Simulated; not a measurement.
# Alloy of ZnO and CdO (6 of 96 Zn sites exchanged), 192 atoms

How does this alloy cell relax, and what gap do PBEsol give?

All numbers are computed with an electronic-structure code (PAW, plane waves).

1 further run of the same task is left out (it didn't finish).

### Step 1. Starting point

192 atoms (90 Zn, 6 Cd, 96 O); a = 13.014 Å, b = 16.906 Å, c = 10.483 Å, α = 90.00°, β = 90.00°, γ = 90.00°. All atoms were shaken off their sites by about 0.02 Å along each axis.

Steps to follow: (2) PBEsol cell relaxation at the single k point (½, ½, ½), on 1 × NVIDIA GB200 with 8 threads of Arm Neoverse-V2.

### Step 2. PBEsol relaxation of the cell and the positions

Contents of in.yaml:

```yaml
crystal:
  lattice:
    - [13.014047, 0.000000, 0.000000]
    - [0.000000, 16.905743, 0.000000]
    - [0.000000, 0.000000, 10.482528]
  atoms:
    - { symbol: Zn, position: [0.124100, 0.056904, 0.248179] }
    - { symbol: Zn, position: [0.126287, 0.055669, 0.746779] }
    - { symbol: Zn, position: [0.998198, 0.223863, 0.247932] }
    - { symbol: Zn, position: [0.998927, 0.222767, 0.753076] }
    - { symbol: Zn, position: [0.373418, 0.055872, 0.245964] }
    - { symbol: Zn, position: [0.374238, 0.056348, 0.751019] }
    - { symbol: Zn, position: [0.248291, 0.223375, 0.250256] }
    - { symbol: Zn, position: [0.253502, 0.222841, 0.748264] }
    - { symbol: Zn, position: [0.124164, 0.388616, 0.250763] }
    - { symbol: Zn, position: [0.125347, 0.388743, 0.747018] }
    - { symbol: Zn, position: [0.997836, 0.554301, 0.248574] }
    - { symbol: Zn, position: [0.000248, 0.556754, 0.750554] }
    - { symbol: Zn, position: [0.625390, 0.056333, 0.750127] }
    - { symbol: Zn, position: [0.499471, 0.220217, 0.248277] }
    - { symbol: Zn, position: [0.500659, 0.224386, 0.752804] }
    - { symbol: Zn, position: [0.372489, 0.388181, 0.250809] }
    - { symbol: Zn, position: [0.377313, 0.388384, 0.749106] }
    - { symbol: Zn, position: [0.250627, 0.557602, 0.249153] }
    - { symbol: Zn, position: [0.249472, 0.555163, 0.747243] }
    - { symbol: Zn, position: [0.124436, 0.719967, 0.249548] }
    - { symbol: Zn, position: [0.126001, 0.722326, 0.750710] }
    - { symbol: Zn, position: [0.002009, 0.887890, 0.247265] }
    - { symbol: Zn, position: [0.999235, 0.891454, 0.749442] }
    - { symbol: Zn, position: [0.875685, 0.055070, 0.751412] }
    - { symbol: Zn, position: [0.751498, 0.221397, 0.252089] }
    - { symbol: Zn, position: [0.625084, 0.389782, 0.247102] }
    - { symbol: Zn, position: [0.625065, 0.389817, 0.749500] }
    - { symbol: Zn, position: [0.500856, 0.554914, 0.252460] }
    - { symbol: Zn, position: [0.499543, 0.555459, 0.747634] }
    - { symbol: Zn, position: [0.376285, 0.722056, 0.251708] }
    - { symbol: Zn, position: [0.373340, 0.719761, 0.750296] }
    - { symbol: Zn, position: [0.249271, 0.885668, 0.249280] }
    - { symbol: Zn, position: [0.250419, 0.887685, 0.751665] }
    - { symbol: Zn, position: [0.875757, 0.388390, 0.246713] }
    - { symbol: Zn, position: [0.875325, 0.388204, 0.747651] }
    - { symbol: Zn, position: [0.751003, 0.554846, 0.250391] }
    - { symbol: Zn, position: [0.749219, 0.556417, 0.746908] }
    - { symbol: Zn, position: [0.624958, 0.722472, 0.248616] }
    - { symbol: Zn, position: [0.623095, 0.722490, 0.748004] }
    - { symbol: Zn, position: [0.501868, 0.888318, 0.252271] }
    - { symbol: Zn, position: [0.498861, 0.887791, 0.746634] }
    - { symbol: Zn, position: [0.874707, 0.723008, 0.247815] }
    - { symbol: Zn, position: [0.874400, 0.723044, 0.747791] }
    - { symbol: Zn, position: [0.749226, 0.889147, 0.251729] }
    - { symbol: Zn, position: [0.748677, 0.889726, 0.748600] }
    - { symbol: Zn, position: [0.997578, 0.110614, 0.499704] }
    - { symbol: Zn, position: [0.996971, 0.110099, 0.000319] }
    - { symbol: Zn, position: [0.249720, 0.111402, 0.497719] }
    - { symbol: Zn, position: [0.249446, 0.113080, 0.997519] }
    - { symbol: Zn, position: [0.124485, 0.277039, 0.500446] }
    - { symbol: Zn, position: [0.128906, 0.276112, 0.001258] }
    - { symbol: Zn, position: [0.998891, 0.444128, 0.497547] }
    - { symbol: Zn, position: [0.001143, 0.442511, 0.000419] }
    - { symbol: Zn, position: [0.498598, 0.114725, 0.499281] }
    - { symbol: Zn, position: [0.499767, 0.111999, 0.998265] }
    - { symbol: Zn, position: [0.373571, 0.276994, 0.000240] }
    - { symbol: Zn, position: [0.248640, 0.444778, 0.500133] }
    - { symbol: Zn, position: [0.248136, 0.445377, 0.997835] }
    - { symbol: Zn, position: [0.125428, 0.610481, 0.501319] }
    - { symbol: Zn, position: [0.125099, 0.612788, 0.003237] }
    - { symbol: Zn, position: [0.997562, 0.776847, 0.500147] }
    - { symbol: Zn, position: [0.000330, 0.779786, 0.998684] }
    - { symbol: Zn, position: [0.753018, 0.112736, 0.497236] }
    - { symbol: Zn, position: [0.750173, 0.110743, 0.999223] }
    - { symbol: Zn, position: [0.623229, 0.275990, 0.495319] }
    - { symbol: Zn, position: [0.624263, 0.279359, 0.001255] }
    - { symbol: Zn, position: [0.499414, 0.443965, 0.497063] }
    - { symbol: Zn, position: [0.497054, 0.443704, 0.998649] }
    - { symbol: Zn, position: [0.373584, 0.611018, 0.500122] }
    - { symbol: Zn, position: [0.375138, 0.608900, 0.999276] }
    - { symbol: Zn, position: [0.249568, 0.778465, 0.502364] }
    - { symbol: Zn, position: [0.122358, 0.945381, 0.498490] }
    - { symbol: Zn, position: [0.127398, 0.942847, 0.998122] }
    - { symbol: Zn, position: [0.876043, 0.276661, 0.498364] }
    - { symbol: Zn, position: [0.873353, 0.277910, 0.998608] }
    - { symbol: Zn, position: [0.749031, 0.444262, 0.500021] }
    - { symbol: Zn, position: [0.748999, 0.445791, 0.000195] }
    - { symbol: Zn, position: [0.623298, 0.611172, 0.497034] }
    - { symbol: Zn, position: [0.625092, 0.611269, 0.998189] }
    - { symbol: Zn, position: [0.499880, 0.775647, 0.500224] }
    - { symbol: Zn, position: [0.500481, 0.777350, 0.997647] }
    - { symbol: Zn, position: [0.374455, 0.943408, 0.499796] }
    - { symbol: Zn, position: [0.872795, 0.612999, 0.498203] }
    - { symbol: Zn, position: [0.874398, 0.608091, 0.999031] }
    - { symbol: Zn, position: [0.750352, 0.776349, 0.500460] }
    - { symbol: Zn, position: [0.748421, 0.777666, 0.998289] }
    - { symbol: Zn, position: [0.623724, 0.942712, 0.497980] }
    - { symbol: Zn, position: [0.625291, 0.943519, 0.999848] }
    - { symbol: Zn, position: [0.875281, 0.944123, 0.503628] }
    - { symbol: Zn, position: [0.876336, 0.944438, 0.001292] }
    - { symbol: Cd, position: [0.625246, 0.056125, 0.252932] }
    - { symbol: Cd, position: [0.877744, 0.054328, 0.251900] }
    - { symbol: Cd, position: [0.746679, 0.223665, 0.751027] }
    - { symbol: Cd, position: [0.373390, 0.278002, 0.500697] }
    - { symbol: Cd, position: [0.250733, 0.776569, 0.999453] }
    - { symbol: Cd, position: [0.378667, 0.943885, 0.000537] }
    - { symbol: O, position: [0.000451, 0.112521, 0.184028] }
    - { symbol: O, position: [0.000152, 0.107953, 0.690179] }
    - { symbol: O, position: [0.252819, 0.111338, 0.188726] }
    - { symbol: O, position: [0.246898, 0.111277, 0.689120] }
    - { symbol: O, position: [0.124494, 0.275917, 0.188423] }
    - { symbol: O, position: [0.126793, 0.278285, 0.687116] }
    - { symbol: O, position: [0.002357, 0.446152, 0.185971] }
    - { symbol: O, position: [0.001413, 0.445279, 0.691857] }
    - { symbol: O, position: [0.501329, 0.111161, 0.185773] }
    - { symbol: O, position: [0.501261, 0.109213, 0.686555] }
    - { symbol: O, position: [0.371142, 0.275096, 0.189021] }
    - { symbol: O, position: [0.377363, 0.276441, 0.690413] }
    - { symbol: O, position: [0.252062, 0.442915, 0.188510] }
    - { symbol: O, position: [0.250152, 0.442858, 0.693741] }
    - { symbol: O, position: [0.126359, 0.610133, 0.187286] }
    - { symbol: O, position: [0.126253, 0.611485, 0.685659] }
    - { symbol: O, position: [0.000491, 0.780002, 0.189126] }
    - { symbol: O, position: [0.001206, 0.779085, 0.689039] }
    - { symbol: O, position: [0.753209, 0.111903, 0.186438] }
    - { symbol: O, position: [0.749628, 0.109879, 0.684221] }
    - { symbol: O, position: [0.624660, 0.277831, 0.189848] }
    - { symbol: O, position: [0.623937, 0.277384, 0.688571] }
    - { symbol: O, position: [0.498536, 0.444239, 0.189127] }
    - { symbol: O, position: [0.497524, 0.444062, 0.692882] }
    - { symbol: O, position: [0.375238, 0.611215, 0.188242] }
    - { symbol: O, position: [0.376551, 0.610184, 0.690867] }
    - { symbol: O, position: [0.250301, 0.779537, 0.190400] }
    - { symbol: O, position: [0.247095, 0.777694, 0.688414] }
    - { symbol: O, position: [0.125366, 0.943429, 0.189306] }
    - { symbol: O, position: [0.125595, 0.943831, 0.689768] }
    - { symbol: O, position: [0.875599, 0.277358, 0.191417] }
    - { symbol: O, position: [0.875018, 0.277036, 0.687782] }
    - { symbol: O, position: [0.748686, 0.441556, 0.186720] }
    - { symbol: O, position: [0.748122, 0.443352, 0.689252] }
    - { symbol: O, position: [0.623578, 0.610179, 0.188966] }
    - { symbol: O, position: [0.624955, 0.610064, 0.686179] }
    - { symbol: O, position: [0.496746, 0.776784, 0.191732] }
    - { symbol: O, position: [0.497935, 0.777949, 0.685297] }
    - { symbol: O, position: [0.374003, 0.942697, 0.188165] }
    - { symbol: O, position: [0.375365, 0.944041, 0.689856] }
    - { symbol: O, position: [0.874052, 0.609561, 0.189068] }
    - { symbol: O, position: [0.872135, 0.611248, 0.688657] }
    - { symbol: O, position: [0.749149, 0.777865, 0.187725] }
    - { symbol: O, position: [0.750945, 0.777142, 0.687112] }
    - { symbol: O, position: [0.625709, 0.945993, 0.188028] }
    - { symbol: O, position: [0.625003, 0.946035, 0.689792] }
    - { symbol: O, position: [0.874922, 0.941432, 0.189044] }
    - { symbol: O, position: [0.873221, 0.945321, 0.686488] }
    - { symbol: O, position: [0.123941, 0.056829, 0.442160] }
    - { symbol: O, position: [0.124085, 0.054998, 0.938866] }
    - { symbol: O, position: [0.000960, 0.224884, 0.439670] }
    - { symbol: O, position: [0.999029, 0.221008, 0.941904] }
    - { symbol: O, position: [0.373301, 0.057547, 0.439531] }
    - { symbol: O, position: [0.376626, 0.054352, 0.941670] }
    - { symbol: O, position: [0.248038, 0.221652, 0.440263] }
    - { symbol: O, position: [0.249788, 0.224436, 0.939712] }
    - { symbol: O, position: [0.125530, 0.386560, 0.439725] }
    - { symbol: O, position: [0.127326, 0.387946, 0.940873] }
    - { symbol: O, position: [0.000621, 0.555279, 0.436430] }
    - { symbol: O, position: [0.998743, 0.554973, 0.940733] }
    - { symbol: O, position: [0.624865, 0.056542, 0.439231] }
    - { symbol: O, position: [0.623804, 0.054936, 0.938879] }
    - { symbol: O, position: [0.500679, 0.222920, 0.441844] }
    - { symbol: O, position: [0.502439, 0.221190, 0.940930] }
    - { symbol: O, position: [0.376690, 0.388140, 0.440893] }
    - { symbol: O, position: [0.375348, 0.388427, 0.938561] }
    - { symbol: O, position: [0.249017, 0.553287, 0.439180] }
    - { symbol: O, position: [0.249026, 0.556659, 0.941790] }
    - { symbol: O, position: [0.124510, 0.722158, 0.436015] }
    - { symbol: O, position: [0.126536, 0.723325, 0.937773] }
    - { symbol: O, position: [0.000248, 0.889148, 0.439115] }
    - { symbol: O, position: [0.997871, 0.888247, 0.940422] }
    - { symbol: O, position: [0.871121, 0.055923, 0.440800] }
    - { symbol: O, position: [0.873698, 0.055695, 0.937807] }
    - { symbol: O, position: [0.752080, 0.222753, 0.436176] }
    - { symbol: O, position: [0.749920, 0.220629, 0.937146] }
    - { symbol: O, position: [0.628474, 0.387615, 0.439620] }
    - { symbol: O, position: [0.622030, 0.391185, 0.940386] }
    - { symbol: O, position: [0.499232, 0.556162, 0.438985] }
    - { symbol: O, position: [0.499444, 0.556572, 0.938188] }
    - { symbol: O, position: [0.373210, 0.718934, 0.437772] }
    - { symbol: O, position: [0.373924, 0.723115, 0.941267] }
    - { symbol: O, position: [0.251697, 0.888614, 0.441429] }
    - { symbol: O, position: [0.249829, 0.889387, 0.942762] }
    - { symbol: O, position: [0.873163, 0.389511, 0.438242] }
    - { symbol: O, position: [0.874864, 0.390633, 0.940659] }
    - { symbol: O, position: [0.751115, 0.554505, 0.439353] }
    - { symbol: O, position: [0.753388, 0.555058, 0.941953] }
    - { symbol: O, position: [0.623680, 0.722642, 0.436834] }
    - { symbol: O, position: [0.625825, 0.719519, 0.940059] }
    - { symbol: O, position: [0.498073, 0.888204, 0.439839] }
    - { symbol: O, position: [0.497683, 0.888229, 0.939103] }
    - { symbol: O, position: [0.874777, 0.723048, 0.438939] }
    - { symbol: O, position: [0.875281, 0.722774, 0.941423] }
    - { symbol: O, position: [0.750037, 0.888858, 0.438521] }
    - { symbol: O, position: [0.748577, 0.888017, 0.941763] }
kpoints:
  mp_grid: { grid: [1, 1, 1], shift: [0.5, 0.5, 0.5] }
hamiltonian:
  xc: pbesol
scf:
  occupations: { method: fermi_dirac, width: 0.01 }
relax:
  f_tol: 0.03
  max_steps: 80
  escape_saddle: false
  adjacent_minimum: "off"
  cell: { fix: [alpha, beta, gamma] }
output:
  forces: true
  eigenvalues: true
  populations: true
```

Started as:

```bash
> dft run in.yaml --threads 8 --pin off --max-ram 118750MiB --runs-dir r --events-out ev --progress --plain --backend cuda --devices 0, --max-vram 170GiB
```

The log of this run was not kept. Its report gave:

| item | value |
| --- | --- |
| plane waves | 45081 |
| k points | 1 |
| bands | 1080 |
| electrons | 1776 |
| SCF iterations of the last step | 5 |
| free energy (eV) | -398257.2488 |
| E at zero smearing (eV) | -398257.2488 |
| Fermi energy (eV) | 8.428 |
| largest force (eV/Å) | 0.026 on atom 95 |
| pressure (GPa) | 0.00 |

It took 9 s on 1 × NVIDIA GB200 with 8 threads of Arm Neoverse-V2, shared host; peak host memory 2.7 GiB.

Step by step (solves on a freshly chosen basis count as rows, and their energies jump a little):

| accepted step | energy change (eV) | largest force component (eV/Å) | SCF cycles | pressure (GPa) |
| --- | --- | --- | --- | --- |
| 1 | 0.000 | 3.810 | 11 | 1.43 |
| 2 | -6.033 | 1.225 | 8 | -0.36 |
| 3 | -7.457 | 0.060 | 8 | -0.11 |
| 4 | -7.471 | 0.026 | 8 | 0.00 |
| 5 | -7.468 | 0.026 | 5 | 0.00 |

Largest shifts, less the median shift:

| atom | shift (Å) | dx | dy | dz |
| --- | --- | --- | --- | --- |
| O150 | 0.249 | -0.042 | 0.216 | -0.117 |
| O141 | 0.245 | -0.014 | -0.241 | -0.040 |
| O166 | 0.240 | -0.187 | -0.139 | -0.056 |
| O135 | 0.231 | 0.013 | 0.026 | 0.229 |
| O105 | 0.220 | -0.199 | 0.084 | -0.044 |
| O180 | 0.219 | -0.140 | 0.079 | -0.148 |
| O178 | 0.216 | 0.157 | -0.124 | -0.082 |
| O161 | 0.215 | -0.027 | 0.196 | -0.085 |

|  | before | after | change |
| --- | --- | --- | --- |
| a (Å) | 13.014 | 12.985 | -0.23 % |
| b (Å) | 16.906 | 16.908 | +0.01 % |
| c (Å) | 10.483 | 10.502 | +0.18 % |
| volume (Å³/atom) | 12.012 | 12.008 | -0.03 % |

Bond lengths by pair after relaxation (within a distance cut, which drops stretched bonds):

| pair | count | mean (Å) | spread (Å) | least | most |
| --- | --- | --- | --- | --- | --- |
| Cd–O | 24 | 2.164 | 0.007 | 2.152 | 2.180 |
| O–Zn | 360 | 1.973 | 0.008 | 1.943 | 2.007 |

Top filled level 7.177 eV, lowest empty level 9.674 eV: 2.50 eV apart at the single k point (½, ½, ½).

### Step 3. Results

| level | time | top filled to lowest empty (eV) |
| --- | --- | --- |
| PBEsol, relaxation | 9 s (GPU) | 2.50 |

```
     quantity                                                                         value
   relaxation                                              5 recorded steps, 7.47 eV gained
largest shift                                                                 0.25 Å (O150)
 relaxed cell  a = 12.985 Å, b = 16.908 Å, c = 10.502 Å, α = 90.00°, β = 90.00°, γ = 90.00°
   mean bonds                                                      Cd–O 2.164, O–Zn 1.973 Å
```

**In words.** The relaxation lowers the energy by 7.47 eV; the largest shift is 0.25 Å (O150), while the volume changes by -0.0 %. The mean lengths of the listed bonds run from O–Zn 1.97 Å to Cd–O 2.16 Å. With one k point the spacing samples only the states that fold onto it, so it can exceed the gap over the zone.
